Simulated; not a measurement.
**A bilayer of two SnS₂ sheets of the 1H type, the upper one turned by 180 degrees about the normal: two sheets slid over each other**

Program: an electronic-structure code. Level of theory: DFT PBE+D3(BJ), scalar-relativistic, plane waves, PAW. These are calculated values, not measurements.

### 1 The starting structure

It takes space group P-6m2 (No. 187, hexagonal). The conventional cell has a = 3.581 Å, b = 3.581 Å, c = 32.000 Å, α = 90.00°, β = 90.00°, γ = 120.00°. Sn (site symmetry -6m2) has 6 S at 2.62 Å as nearest neighbours. S (site symmetry 3m) has 3 Sn at 2.62 Å as nearest neighbours.

Structure file:

```
CELL_PARAMETERS angstrom
3.58119 0.00000 0.00000
-1.79060 3.10140 0.00000
0.00000 0.00000 32.00000
ATOMIC_POSITIONS crystal
Sn 0.00000 0.00000 0.50000
S 0.33333 0.66667 0.55044
S 0.33333 0.66667 0.44956
```

This sheet was relaxed beforehand with the same method; its gap on the mesh is 0.86 eV.

### 5 Setting up the map

Atoms count from 1 in the order of the input.

The upper layer of a bilayer is slid over the lower one; relaxed at each slide: the heights of all atoms; the origin of the map has S6 above S2.

First coordinate, slide of the upper layer along the first cell vector, from S6 above S2: 6 values from 0.000 to 0.833, periodic. Second coordinate, slide of the upper layer along the second cell vector, from S6 above S2: 6 values from 0.000 to 0.833, periodic.

Relaxed at each point: the heights of all atoms. Points are written as (first, second).

The two vectors of the plane (Å): (3.581, 0.000, 0.000); (-1.791, 3.101, 0.000).

(The set-up runs are not shown.)

### 6 Grid point (0/6, 0/6) of the map's two axes

The input, input.yaml:

```yaml
crystal:
  lattice:
    - [3.5811901389, 0.0, 0.0]
    - [-1.7905950695, 3.1014016361, 0.0]
    - [0.0, 0.0, 23.9562575744]
  atoms:
    - { symbol: Sn, position: [0.0, 0.0, 0.2552178434] }
    - { symbol: S, position: [0.3333333333, 0.6666666667, 0.3225933251] }
    - { symbol: S, position: [0.3333333333, 0.6666666667, 0.1878423617] }
    - { symbol: Sn, position: [0.6666666667, 1.3333333333, 0.537779874] }
    - { symbol: S, position: [0.3333333333, 0.6666666667, 0.6051553557] }
    - { symbol: S, position: [0.3333333333, 0.6666666667, 0.4704043923] }
basis:
  ecutwfc: 420
kpoints:
  mp_grid: { grid: [9, 9, 1] }
hamiltonian:
  xc: pbe
  dispersion: d3bj
scf:
  occupations: { method: gaussian, width: 0.05 }
output:
  forces: true
  eigenvalues: true
relax:
  adjacent_minimum: "off"
  f_tol: 0.003
  max_steps: 20
  constraints: [{ site: 2 }, { sites: [0, 1, 3, 4, 5], fix: xy }]
efield:
  axis: 3
  dipole_correction: true
  ramp_width: 0.04
```

Command:

```
> dft run input.yaml --threads 1 --pin off --max-ram 3072MiB --backend cpu --events-out ev --progress --plain --runs-dir out
```

Q: Estimate wall time and peak memory on 1 thread of Arm Neoverse V1, shared host.

About 49 s, with a peak of 0.43 GiB.
